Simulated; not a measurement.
# SnCl2: further runs on the relaxed cell

One table from this session's results is given with a row withheld; the runs are named, their logs left out.

Computed with an electronic-structure code (DFT PBE, scalar-relativistic, plane waves, PAW, unless a step's input says otherwise).

## Starting point

The structure is orthorhombic, space group Pnma (No. 62). The conventional cell has a = 8.145 Å, b = 4.294 Å, c = 10.597 Å, α = 90.00°, β = 90.00°, γ = 90.00°. Around Sn (site symmetry m) lie 3 Cl at 2.62 to 2.76 Å. Around Cl (site symmetry m) lie 1 Sn at 2.62 Å. Cl (site symmetry m) is surrounded by 2 Sn at 2.76 Å.

Coordinates:

```
Sn Cl
1.0
     8.14538    0.00000    0.00000
     0.00000    4.29440    0.00000
     0.00000    0.00000   10.59683
Sn Cl
4 8
Direct
  0.22781 0.25000 0.95740
  0.77219 0.75000 0.04260
  0.72781 0.25000 0.54260
  0.27219 0.75000 0.45740
  0.00655 0.25000 0.13656
  0.99345 0.75000 0.86344
  0.50655 0.25000 0.36344
  0.49345 0.75000 0.63656
  0.64493 0.25000 0.91061
  0.35507 0.75000 0.08939
  0.14493 0.25000 0.58939
  0.85507 0.75000 0.41061
```

This cell was relaxed beforehand with the same method: volume 30.89 Å³/atom, gap on the mesh 3.14 eV.

The first run:

Contents of input.yaml:

```yaml
crystal:
  lattice:
    - [8.0630998699, 0.0, 0.0]
    - [0.0, 4.2510184543, 0.0]
    - [0.0, 0.0, 10.4897859946]
  atoms:
    - { symbol: Sn, position: [0.2278086402, 0.25, 0.9574014847] }
    - { symbol: Sn, position: [0.7721913598, 0.75, 0.0425985153] }
    - { symbol: Sn, position: [0.7278086402, 0.25, 0.5425985153] }
    - { symbol: Sn, position: [0.2721913598, 0.75, 0.4574014847] }
    - { symbol: Cl, position: [0.0065475122, 0.25, 0.136560775] }
    - { symbol: Cl, position: [0.9934524878, 0.75, 0.863439225] }
    - { symbol: Cl, position: [0.5065475122, 0.25, 0.363439225] }
    - { symbol: Cl, position: [0.4934524878, 0.75, 0.636560775] }
    - { symbol: Cl, position: [0.6449304604, 0.25, 0.9106145215] }
    - { symbol: Cl, position: [0.3550695396, 0.75, 0.0893854785] }
    - { symbol: Cl, position: [0.1449304604, 0.25, 0.5893854785] }
    - { symbol: Cl, position: [0.8550695396, 0.75, 0.4106145215] }
basis:
  ecutwfc: 420
kpoints:
  mp_grid: { grid: [4, 6, 2] }
hamiltonian:
  xc: pbe
scf:
  occupations: { method: gaussian, width: 0.02 }
output:
  forces: true
  stress: true
  eigenvalues: true
relax:
  adjacent_minimum: "off"
  f_tol: 0.01
  max_steps: 30
  cell: { stress_tol: 0.1, fix: [volume] }
```

The run is started by

```console
> dft run input.yaml --threads 4 --pin off --max-ram 10240MiB --backend cpu --events-out ev --progress --plain --runs-dir out
```

Among the steps run: The cell scaled to 0.97 of its volume; Volume × 1.03; Point at V/V0 = 0.94; Point at V/V0 = 1.06; The cell scaled to 0.91 of its volume; Volume × 1.10; Point at V/V0 = 0.88.

One of the session's tables, all rows but one given; the rest of the session is left out.

| volume (Å³/atom) | energy above the lowest point (meV/atom) | pressure (GPa) | gap on the mesh (eV) |
| --- | --- | --- | --- |
| 27.183 | 7.7 | 0.93 | 3.09 |
| 28.109 | ? | ? | ? |
| 29.036 | 1.3 | 0.27 | 3.10 |
| 29.963 | 0.3 | 0.11 | 3.12 |
| 30.889 | 0.0 | 0.00 | 3.14 |
| 31.816 | 0.2 | -0.06 | 3.10 |
| 32.743 | 0.6 | -0.10 | 3.05 |
| 33.978 | 1.4 | -0.13 | 3.00 |

Q: Estimate the row for volume (Å³/atom) = 28.109 from the others.

Worked estimate for «energy above the lowest point (meV/atom)». A straight line through the neighbours (27.183, 7.7) and (29.036, 1.3) gives 7.7 + (1.3 − 7.7) × (28.109 − 27.183) / (29.036 − 27.183) = 4.5; a parabola fitted to 3 rows on both sides gives 3.8.

As computed: energy above the lowest point (meV/atom): 3.6; pressure (GPa): 0.53; gap on the mesh (eV): 3.09. In «energy above the lowest point (meV/atom)» the line misses by +0.9 and the parabola by +0.2.

Caveats from the session: The gap on the mesh goes from 3.09 eV at the smallest volume to 3.00 eV at the largest, through a peak of 3.14 eV between.

Wall time of the runs with 12 atoms in the input, where recorded: PBE cell relaxation, 20 s; PBE fixed-volume relaxation (7 runs), 54 to 72 s each. They ran on 4 threads of Arm Neoverse V1. The times give a sense of scale, and aren't a controlled comparison. The hosts were shared, so the times are rough. The program was a development build.
